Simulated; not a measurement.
# AlBW: one candidate of a structure search

Where does this trial cell of AlBW go when cell and atoms are let free?

Method: DFT PBE, scalar-relativistic, plane waves, PAW.

**1. Starting point**

Symmetry: Pmmm, No. 47, orthorhombic system. The conventional cell has a = 2.655 Å, b = 2.969 Å, c = 5.037 Å, α = 90.00°, β = 90.00°, γ = 90.00°. Al (site symmetry mmm) has 4 W at 1.99 Å and 2 B at 2.52 Å as nearest neighbours. Around B (site symmetry mmm) lie 2 Al at 2.52 Å. W (site symmetry mmm) has 4 Al at 1.99 Å as nearest neighbours.

Structure file:

```cif
data_structure
_symmetry_space_group_name_H-M 'P 1'
_symmetry_Int_Tables_number 1
_cell_length_a 2.6547
_cell_length_b 2.9688
_cell_length_c 5.0366
_cell_angle_alpha 90.000
_cell_angle_beta 90.000
_cell_angle_gamma 90.000
_cell_volume 39.69
loop_
_atom_site_label
_atom_site_type_symbol
_atom_site_fract_x
_atom_site_fract_y
_atom_site_fract_z
_atom_site_occupancy
Al1 Al 0.00000 0.50000 0.50000 1
B1 B 0.00000 0.50000 0.00000 1
W1 W 0.50000 0.00000 0.50000 1
```

The cell is invented: random cell by space group and Wyckoff sites (Pmmm, No. 47). Lengths come from tabulated atomic sizes and are only a guess.

**2. A first look at the guess**

input.yaml

```yaml
crystal:
  lattice:
    - [2.65465462, 0.0, 0.0]
    - [0.0, 2.96877746, 0.0]
    - [0.0, 0.0, 5.03659048]
  atoms:
    - { symbol: Al, position: [0.0, 0.5, 0.5] }
    - { symbol: B, position: [0.0, 0.5, 0.0] }
    - { symbol: W, position: [0.5, 0.0, 0.5] }
basis:
  ecutwfc: 420
kpoints:
  mp_grid: { grid: [6, 6, 4] }
hamiltonian:
  xc: pbe
scf:
  occupations: { method: gaussian, width: 0.1 }
  lower_state_search: "off"
output:
  forces: true
  stress: true
  eigenvalues: true
```

Run with:

```bash
dft run input.yaml --threads 1 --pin off --max-ram 2560MiB --backend cpu --events-out ev --progress --plain --runs-dir out
```

The log of the run, cut to the lines that bear on the results:

```text
[...]
SCF converged after 7 iterations
Free energy (F): -11062.349911 eV
[...]
E sigma→0 (E₀):  -11062.341550 eV
Entropy (-TS):   -0.016721 eV (-5.574 meV/atom)
Fermi energy:    13.082754 eV
[...]
--- Forces (eV/Å), atoms counted from 1 ---
  atom   1  Al    -0.00000000     0.00000000     0.00000000
  atom   2  B     -0.00000000     0.00000000     0.00000000
  atom   3  W      0.00000000     0.00000000     0.00000000
[...]
--- Stress (GPa, compression-positive) ---
      162.714939       0.000000       0.000000
        0.000000     188.337528       0.000000
        0.000000       0.000000     -25.886102
  P = ⅓ Tr σ = 108.3888 GPa (1083.888 kbar)
--- Band table (eV; the first three rows and the last of 48) ---
  k-point 0: bands = ["-59.7328", "-24.4353", "-24.2834", "-23.8992", "2.4201", "6.3707", "7.0533", "8.8483", "13.3063", "13.4226", "14.4714", "15.3271", "16.2043", "18.4464"]
[...]
```

Wall time 2.9 s (1 thread of AMD EPYC 7R43 (Zen 3), shared host); peak memory 0.34 GiB.

The probe gives pressure 108.4 GPa, largest force 0.00 eV/Å, gap on this mesh none (metal). A guess like this is first relaxed loosely on the coarse mesh.

(Part 1 of 3 ends here.)
